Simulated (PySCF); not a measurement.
# KN (triplet) at other levels of theory, part 2 of 3

PySCF 2.14.0; each run moves one setting of the base script, with the edits that it forces. Earlier steps stand in the parts before.

## (4) CASSCF

Variant 2 changes step after the SCF: optimize → casscf; active space: none → 4 electrons in 6 orbitals.

File input.py:

```python
from pyscf import gto, scf, mcscf

mol = gto.M(
    atom='K 0 0 0; N 0 0 2.6',
    basis='jorge-dzp-dkh',
    charge=0,
    spin=2,
    verbose=4,
)
mf = scf.ROHF(mol)
mf = mf.sfx2c1e()
mf = mf.newton()
mf.kernel()
mc = mcscf.CASSCF(mf, 6, 4)
mc.kernel()
mc.analyze()
mf.dip_moment()
print('orbital energies (hartree):', mf.mo_energy[..., max(0, mol.nelec[1]-3):mol.nelec[0]+3].round(4))
```

On the command line:

```console
OMP_NUM_THREADS=1 python input.py
```

The log of the run:

```text
[... 60 set-up lines left out, the same as in an earlier log ...]
macro= 0  E= -655.827093741029  delta_E= -0.0062061  |g|= 0.000604425  3 KF 13 JK
macro= 1  E= -655.827093752058  delta_E= -1.10299e-08  |g|= 1.35686e-05  2 KF 6 JK
macro= 2  E= -655.827093752058  delta_E= 0  |g|= 8.46966e-06  1 KF 2 JK
Canonicalize SCF orbitals
macro X = 3  E=-655.827093752058  |g|= 8.46966e-06  total 7 KF 25 JK

WARN: HOMO -0.00045824354802477025 > LUMO -0.005193946625290893 was found in the canonicalized orbitals.

converged SCF energy = -655.827093752058

******** <class 'pyscf.mcscf.mc1step.CASSCF'> ********
CAS (3e+1e, 6o), ncore = 11, nvir = 29
max_cycle_macro = 50
max_cycle_micro = 4
conv_tol = 1e-07
conv_tol_grad = None
orbital rotation max_stepsize = 0.02
orbital rotation threshold for CI restart = 0.01
augmented hessian ah_max_cycle = 30
augmented hessian ah_conv_tol = 1e-12
augmented hessian ah_linear dependence = 1e-14
augmented hessian ah_level shift = 1e-08
augmented hessian ah_start_tol = 2.5
augmented hessian ah_start_cycle = 3
augmented hessian ah_grad_trust_region = 3
kf_trust_region = 3
kf_interval = 4
ci_response_space = 4
ci_grad_trust_region = 3
with_dep4 0
natorb = False
canonicalization = True
sorting_mo_energy = False
ao2mo_level = 2
internal_rotation = False
******** <class 'pyscf.fci.direct_spin1.FCISolver'> ********
max. cycles = 50
conv_tol = 1e-08
davidson only = False
linear dependence = 1e-12
level shift = 0.001
max iter space = 12
nroots = 1
pspace_size = 400
spin = None
CASCI E = -655.827644712784  S^2 = 2.0000000
Set conv_tol_grad to 0.000316228
macro iter   1 ( 21 JK    4 micro), CASSCF E = -655.833618465417  dE = -5.97375263e-03  S^2 = 2.0000000
               |grad[o]|=0.00691  |grad[c]|=0.0125  |ddm|=0.113  |maxRot[o]|=0.312
macro iter   2 ( 21 JK    4 micro), CASSCF E = -655.850934870779  dE = -1.73164054e-02  S^2 = 2.0000000
               |grad[o]|=0.0533  |grad[c]|=0.0216  |ddm|=0.0443  |maxRot[o]|=0.302
macro iter   3 ( 21 JK    4 micro), CASSCF E = -655.862827975471  dE = -1.18931047e-02  S^2 = 2.0000000
               |grad[o]|=0.0417  |grad[c]|=0.0149  |ddm|=0.0128  |maxRot[o]|=0.311
macro iter   4 ( 21 JK    4 micro), CASSCF E = -655.869021228851  dE = -6.19325338e-03  S^2 = 2.0000000
               |grad[o]|=0.0238  |grad[c]|=0.00842  |ddm|=0.0126  |maxRot[o]|= 0.31
macro iter   5 ( 15 JK    4 micro), CASSCF E = -655.869521905575  dE = -5.00676725e-04  S^2 = 2.0000000
               |grad[o]|=0.0063  |grad[c]|=0.00164  |ddm|=0.00703  |maxRot[o]|=0.134
macro iter   6 ( 13 JK    4 micro), CASSCF E = -655.869529235953  dE = -7.33037814e-06  S^2 = 2.0000000
               |grad[o]|=0.000573  |grad[c]|=0.000508  |ddm|=0.00372  |maxRot[o]|=0.0151
macro iter   7 ( 10 JK    4 micro), CASSCF E = -655.869530559433  dE = -1.32347941e-06  S^2 = 2.0000000
               |grad[o]|=0.000332  |grad[c]|=0.00027  |ddm|=0.00212  |maxRot[o]|=0.00538
macro iter   8 (  3 JK    1 micro), CASSCF E = -655.869530688042  dE = -1.28609031e-07  S^2 = 2.0000000
               |grad[o]|=0.000206  |grad[c]|=0.000199  |ddm|=0.000357  |maxRot[o]|=0.000715
macro iter   9 (  3 JK    1 micro), CASSCF E = -655.869530766320  dE = -7.82778216e-08  S^2 = 2.0000000
               |grad[o]|=0.000152  |grad[c]|=0.000171  |ddm|=0.000302  |maxRot[o]|=0.000486
1-step CASSCF converged in   9 macro (128 JK  30 micro) steps
CASSCF canonicalization
Density matrix diagonal elements [1.93361959 0.99013387 0.99013387 0.06503513 0.01053877 0.01053877]
CASSCF energy = -655.869530766320
CASCI E = -655.869530766320  E(CI) = -4.46916778524405  S^2 = 2.0000000
Natural occ [1.94867825 0.99048963 0.99048963 0.04997647 0.01018301 0.01018301]
Natural orbital (expansion on meta-Lowdin AOs) in CAS space
               #1        #2        #3        #4        #5
0 K 1s           0.00060   0.00000  -0.00000  -0.00065  -0.00000
0 K 2s          -0.00389  -0.00000   0.00000   0.00397   0.00000
0 K 3s          -0.01047  -0.00000   0.00000   0.00892   0.00000
0 K 4s           0.33643   0.00000  -0.00000  -0.66237  -0.00000
0 K 5s          -0.08191  -0.00000   0.00000   0.20940   0.00000
0 K 6s           0.06037   0.00000  -0.00000  -0.15368  -0.00000
0 K 7s          -0.02662  -0.00000   0.00000   0.06818   0.00000
0 K 8s           0.01846   0.00000  -0.00000  -0.04751  -0.00000
0 K 2px          0.00000   0.00000   0.00001   0.00000   0.00000
0 K 2py         -0.00000  -0.00001   0.00000  -0.00000   0.00000
0 K 2pz          0.00006   0.00000  -0.00000  -0.00009  -0.00000
0 K 3px         -0.00000   0.00003   0.00017   0.00000  -0.00272
0 K 3py          0.00000  -0.00017   0.00003   0.00000  -0.00109
0 K 3pz          0.00300  -0.00000   0.00000  -0.01985  -0.00000
0 K 4px         -0.00000  -0.01078  -0.06675   0.00000  -0.25152
0 K 4py         -0.00000   0.06675  -0.01078   0.00000  -0.10056
0 K 4pz          0.03407  -0.00000  -0.00000  -0.15853  -0.00000
0 K 5px         -0.00000  -0.00306  -0.01893   0.00000  -0.06913
0 K 5py         -0.00000   0.01893  -0.00306   0.00000  -0.02764
0 K 5pz          0.02227   0.00000  -0.00000  -0.09679  -0.00000
0 K 6px         -0.00000  -0.00566  -0.03507   0.00000  -0.13398
0 K 6py         -0.00000   0.03507  -0.00566   0.00000  -0.05356
0 K 6pz          0.01024  -0.00000  -0.00000  -0.05226  -0.00000
0 K 7px          0.00000   0.00141   0.00871  -0.00000   0.03330
0 K 7py          0.00000  -0.00871   0.00141  -0.00000   0.01331
0 K 7pz         -0.00174   0.00000   0.00000   0.00934  -0.00000
0 K 3dxy         0.00000  -0.00000   0.00000  -0.00000   0.00000
0 K 3dyz         0.00000  -0.08481   0.01369  -0.00000   0.13707
0 K 3dz^2       -0.00359  -0.00000   0.00000   0.07051   0.00000
0 K 3dxz         0.00000   0.01369   0.08481  -0.00000   0.34284
0 K 3dx2-y2     -0.00000  -0.00000   0.00000   0.00000   0.00000
1 N 1s          -0.00488   0.00000  -0.00000   0.00045   0.00000
1 N 2s           0.25743  -0.00000   0.00000   0.11729   0.00000
1 N 3s           0.00063  -0.00000  -0.00000  -0.12841   0.00000
1 N 4s          -0.00135   0.00000   0.00000   0.04088  -0.00000
1 N 2px          0.00000   0.15732   0.97455   0.00000  -0.13930
1 N 2py          0.00000  -0.97455   0.15732   0.00000  -0.05569
1 N 2pz          0.88832   0.00000  -0.00000   0.34080   0.00000
1 N 3px          0.00000   0.01722   0.10667  -0.00000   0.79424
1 N 3py          0.00000  -0.10667   0.01722  -0.00000   0.31754
1 N 3pz          0.13402   0.00000  -0.00000  -0.54280  -0.00000
1 N 3dxy        -0.00000   0.00000  -0.00000  -0.00000   0.00000
1 N 3dyz        -0.00000   0.01318  -0.00213  -0.00000   0.03421
1 N 3dz^2       -0.01171  -0.00000   0.00000  -0.03766  -0.00000
1 N 3dxz        -0.00000  -0.00213  -0.01318  -0.00000   0.08556
1 N 3dx2-y2      0.00000  -0.00000  -0.00000   0.00000   0.00000
               #6
0 K 1s           0.00000
0 K 2s          -0.00000
0 K 3s          -0.00000
0 K 4s           0.00000
0 K 5s          -0.00000
0 K 6s           0.00000
0 K 7s          -0.00000
0 K 8s           0.00000
0 K 2px         -0.00000
0 K 2py          0.00000
0 K 2pz         -0.00000
0 K 3px          0.00109
0 K 3py         -0.00272
0 K 3pz          0.00000
0 K 4px          0.10056
0 K 4py         -0.25152
0 K 4pz          0.00000
0 K 5px          0.02764
0 K 5py         -0.06913
0 K 5pz          0.00000
0 K 6px          0.05356
0 K 6py         -0.13398
0 K 6pz          0.00000
0 K 7px         -0.01331
0 K 7py          0.03330
0 K 7pz         -0.00000
0 K 3dxy        -0.00000
0 K 3dyz         0.34284
0 K 3dz^2       -0.00000
0 K 3dxz        -0.13707
0 K 3dx2-y2      0.00000
1 N 1s           0.00000
1 N 2s          -0.00000
1 N 3s          -0.00000
1 N 4s           0.00000
1 N 2px          0.05569
1 N 2py         -0.13930
1 N 2pz         -0.00000
1 N 3px         -0.31754
1 N 3py          0.79424
1 N 3pz          0.00000
1 N 3dxy         0.00000
1 N 3dyz         0.08556
1 N 3dz^2        0.00000
1 N 3dxz        -0.03421
1 N 3dx2-y2     -0.00000
<mo_coeff-mcscf|mo_coeff-hf>  1      1        1.00000000
<mo_coeff-mcscf|mo_coeff-hf>  2      2        0.99999450
<mo_coeff-mcscf|mo_coeff-hf>  3      3        0.99999998
<mo_coeff-mcscf|mo_coeff-hf>  4      4        0.99999997
<mo_coeff-mcscf|mo_coeff-hf>  5      5        0.99999997
<mo_coeff-mcscf|mo_coeff-hf>  6      6        0.99999998
<mo_coeff-mcscf|mo_coeff-hf>  7      7        0.99999221
<mo_coeff-mcscf|mo_coeff-hf>  8      8        0.99987638
<mo_coeff-mcscf|mo_coeff-hf>  9      9        0.99987638
<mo_coeff-mcscf|mo_coeff-hf>  10     10       0.99836373
<mo_coeff-mcscf|mo_coeff-hf>  11     11       0.94238391
<mo_coeff-mcscf|mo_coeff-hf>  12     12       0.93870196
<mo_coeff-mcscf|mo_coeff-hf>  13     13       0.99963738
<mo_coeff-mcscf|mo_coeff-hf>  14     14       0.99963738
<mo_coeff-mcscf|mo_coeff-hf>  15     15       0.44401099
<mo_coeff-mcscf|mo_coeff-hf>  15     19       0.49489214
<mo_coeff-mcscf|mo_coeff-hf>  15     25      -0.59785595
<mo_coeff-mcscf|mo_coeff-hf>  16     22       0.41092518
<mo_coeff-mcscf|mo_coeff-hf>  16     27       0.76891876
<mo_coeff-mcscf|mo_coeff-hf>  17     23       0.41092518
<mo_coeff-mcscf|mo_coeff-hf>  17     26       0.76891876
<mo_coeff-mcscf|mo_coeff-hf>  18     15      -0.81680806
<mo_coeff-mcscf|mo_coeff-hf>  18     19       0.50093775
<mo_coeff-mcscf|mo_coeff-hf>  19     18       0.95941767
<mo_coeff-mcscf|mo_coeff-hf>  20     16      -0.76300111
<mo_coeff-mcscf|mo_coeff-hf>  20     17      -0.59695486
<mo_coeff-mcscf|mo_coeff-hf>  21     16       0.59695486
<mo_coeff-mcscf|mo_coeff-hf>  21     17      -0.76300111
<mo_coeff-mcscf|mo_coeff-hf>  22     20       0.99999677
<mo_coeff-mcscf|mo_coeff-hf>  23     21       0.99999677
<mo_coeff-mcscf|mo_coeff-hf>  24     19      -0.54406151
<mo_coeff-mcscf|mo_coeff-hf>  24     24       0.80479988
<mo_coeff-mcscf|mo_coeff-hf>  25     22       0.70116758
<mo_coeff-mcscf|mo_coeff-hf>  25     23      -0.42571229
<mo_coeff-mcscf|mo_coeff-hf>  25     26       0.54539254
<mo_coeff-mcscf|mo_coeff-hf>  26     22       0.42571229
<mo_coeff-mcscf|mo_coeff-hf>  26     23       0.70116758
<mo_coeff-mcscf|mo_coeff-hf>  26     27      -0.54539254
<mo_coeff-mcscf|mo_coeff-hf>  27     24       0.41886904
<mo_coeff-mcscf|mo_coeff-hf>  27     25       0.76902556
<mo_coeff-mcscf|mo_coeff-hf>  28     28       0.97772038
<mo_coeff-mcscf|mo_coeff-hf>  29     29       0.99998543
<mo_coeff-mcscf|mo_coeff-hf>  30     30       0.99998543
<mo_coeff-mcscf|mo_coeff-hf>  31     31       0.99778276
<mo_coeff-mcscf|mo_coeff-hf>  32     34       0.99554785
<mo_coeff-mcscf|mo_coeff-hf>  33     35       0.99554785
<mo_coeff-mcscf|mo_coeff-hf>  34     32       0.99998186
<mo_coeff-mcscf|mo_coeff-hf>  35     33       0.99998186
<mo_coeff-mcscf|mo_coeff-hf>  36     36       0.99937170
<mo_coeff-mcscf|mo_coeff-hf>  37     37       0.99999993
<mo_coeff-mcscf|mo_coeff-hf>  38     38       0.99996815
<mo_coeff-mcscf|mo_coeff-hf>  39     39       0.99996815
<mo_coeff-mcscf|mo_coeff-hf>  40     40       0.99999992
<mo_coeff-mcscf|mo_coeff-hf>  41     41       0.99999965
<mo_coeff-mcscf|mo_coeff-hf>  42     42       0.99999761
<mo_coeff-mcscf|mo_coeff-hf>  43     43       0.99999761
<mo_coeff-mcscf|mo_coeff-hf>  44     44       1.00000000
<mo_coeff-mcscf|mo_coeff-hf>  45     45       1.00000000
<mo_coeff-mcscf|mo_coeff-hf>  46     46       1.00000000
** Largest CI components **
  [alpha occ-orbitals] [beta occ-orbitals]            CI coefficient
  [0 1 2]              [0]                             0.970780409108
  [0 1 2]              [3]                            -0.140763121194
  [1 2 3]              [3]                            -0.110921538671
 ** Mulliken pop on meta-lowdin orthogonal AOs  **
 ** Mulliken pop  **
pop of  0 K 1s            2.00000
pop of  0 K 2s            1.99989
pop of  0 K 3s            1.99955
pop of  0 K 4s            0.24869
pop of  0 K 5s            0.01604
pop of  0 K 6s            0.00873
pop of  0 K 7s            0.00170
pop of  0 K 8s            0.00082
pop of  0 K 2px           2.00000
pop of  0 K 2py           2.00000
pop of  0 K 2pz           2.00000
pop of  0 K 3px           1.99989
pop of  0 K 3py           1.99989
pop of  0 K 3pz           1.99904
pop of  0 K 4px           0.00528
pop of  0 K 4py           0.00528
pop of  0 K 4pz           0.00390
pop of  0 K 5px           0.00043
pop of  0 K 5py           0.00043
pop of  0 K 5pz           0.00145
pop of  0 K 6px           0.00146
pop of  0 K 6py           0.00146
pop of  0 K 6pz           0.00049
pop of  0 K 7px           0.00009
pop of  0 K 7py           0.00009
pop of  0 K 7pz           0.00002
pop of  0 K 3dxy          0.00000
pop of  0 K 3dyz          0.00879
pop of  0 K 3dz^2         0.00090
pop of  0 K 3dxz          0.00879
pop of  0 K 3dx2-y2       0.00000
pop of  1 N 1s            1.99999
pop of  1 N 2s            1.95285
pop of  1 N 3s            0.00198
pop of  1 N 4s            0.00023
pop of  1 N 2px           0.96545
pop of  1 N 2py           0.96545
pop of  1 N 2pz           1.70946
pop of  1 N 3px           0.01902
pop of  1 N 3py           0.01902
pop of  1 N 3pz           0.05258
pop of  1 N 3dxy          0.00000
pop of  1 N 3dyz          0.00026
pop of  1 N 3dz^2         0.00034
pop of  1 N 3dxz          0.00026
pop of  1 N 3dx2-y2       0.00000
 ** Mulliken atomic charges  **
charge of    0K =      0.68690
charge of    1N =     -0.68690
Mulliken spin population analysis on meta-Lowdin AOs:
 ** Mulliken pop on meta-lowdin orthogonal AOs  **
 ** Mulliken pop  **
pop of  0 K 1s           -0.00000
pop of  0 K 2s           -0.00000
pop of  0 K 3s           -0.00002
pop of  0 K 4s           -0.03736
pop of  0 K 5s           -0.00290
pop of  0 K 6s           -0.00157
pop of  0 K 7s           -0.00031
pop of  0 K 8s           -0.00015
pop of  0 K 2px           0.00000
pop of  0 K 2py           0.00000
pop of  0 K 2pz          -0.00000
pop of  0 K 3px           0.00000
pop of  0 K 3py           0.00000
pop of  0 K 3pz          -0.00001
pop of  0 K 4px           0.00526
pop of  0 K 4py           0.00526
pop of  0 K 4pz          -0.00093
pop of  0 K 5px           0.00042
pop of  0 K 5py           0.00042
pop of  0 K 5pz          -0.00037
pop of  0 K 6px           0.00146
pop of  0 K 6py           0.00146
pop of  0 K 6pz          -0.00009
pop of  0 K 7px           0.00009
pop of  0 K 7py           0.00009
pop of  0 K 7pz          -0.00000
pop of  0 K 3dxy         -0.00000
pop of  0 K 3dyz          0.00866
pop of  0 K 3dz^2        -0.00005
pop of  0 K 3dxz          0.00866
pop of  0 K 3dx2-y2       0.00000
pop of  1 N 1s           -0.00000
pop of  1 N 2s            0.00565
pop of  1 N 3s           -0.00002
pop of  1 N 4s           -0.00001
pop of  1 N 2px           0.96161
pop of  1 N 2py           0.96161
pop of  1 N 2pz           0.05768
pop of  1 N 3px           0.01866
pop of  1 N 3py           0.01866
pop of  1 N 3pz          -0.01245
pop of  1 N 3dxy          0.00000
pop of  1 N 3dyz          0.00025
pop of  1 N 3dz^2         0.00008
pop of  1 N 3dxz          0.00025
pop of  1 N 3dx2-y2       0.00000
 ** Mulliken atomic charges  **
charge of    0K =     19.01198
charge of    1N =      4.98802
spop of 0 K 1s         -0.00000
spop of 0 K 2s         -0.00000
spop of 0 K 3s         -0.00002
spop of 0 K 4s         -0.03736
spop of 0 K 5s         -0.00290
spop of 0 K 6s         -0.00157
spop of 0 K 7s         -0.00031
spop of 0 K 8s         -0.00015
spop of 0 K 2px         0.00000
spop of 0 K 2py         0.00000
spop of 0 K 2pz        -0.00000
spop of 0 K 3px         0.00000
spop of 0 K 3py         0.00000
spop of 0 K 3pz        -0.00001
spop of 0 K 4px         0.00526
spop of 0 K 4py         0.00526
spop of 0 K 4pz        -0.00093
spop of 0 K 5px         0.00042
spop of 0 K 5py         0.00042
spop of 0 K 5pz        -0.00037
spop of 0 K 6px         0.00146
spop of 0 K 6py         0.00146
spop of 0 K 6pz        -0.00009
spop of 0 K 7px         0.00009
spop of 0 K 7py         0.00009
spop of 0 K 7pz        -0.00000
spop of 0 K 3dxy       -0.00000
spop of 0 K 3dyz        0.00866
spop of 0 K 3dz^2      -0.00005
spop of 0 K 3dxz        0.00866
spop of 0 K 3dx2-y2     0.00000
spop of 1 N 1s         -0.00000
spop of 1 N 2s          0.00565
spop of 1 N 3s         -0.00002
spop of 1 N 4s         -0.00001
spop of 1 N 2px         0.96161
spop of 1 N 2py         0.96161
spop of 1 N 2pz         0.05768
spop of 1 N 3px         0.01866
spop of 1 N 3py         0.01866
spop of 1 N 3pz        -0.01245
spop of 1 N 3dxy        0.00000
spop of 1 N 3dyz        0.00025
spop of 1 N 3dz^2       0.00008
spop of 1 N 3dxz        0.00025
spop of 1 N 3dx2-y2     0.00000
Mulliken atomic spins:
spin of  0K =     -0.01198
spin of  1N =      2.01198
Dipole moment(X, Y, Z, Debye):  0.00000,  0.00000, -10.71834
orbital energies (hartree): [-9.441e-01 -7.556e-01 -2.231e-01 -5.000e-04 -5.000e-04 -5.200e-03
  7.210e-02  7.210e-02]
```

Run time: 2.7 s. Hardware: 1 thread of Arm Neoverse V2, shared host.

Outcome: E(SCF) = -655.827094 Eh (no change), 3 macro-iterations, E(CAS) − E(SCF) = -0.04244 Eh, μ = 10.72 D (of the SCF density).

The bond length is a typed value, not an optimised one.

Natural occupations of the active orbitals: 1.95, 0.99, 0.99, 0.05, 0.01, 0.01. All lie within 0.1 of a whole number.

[end of part 2 of 3]
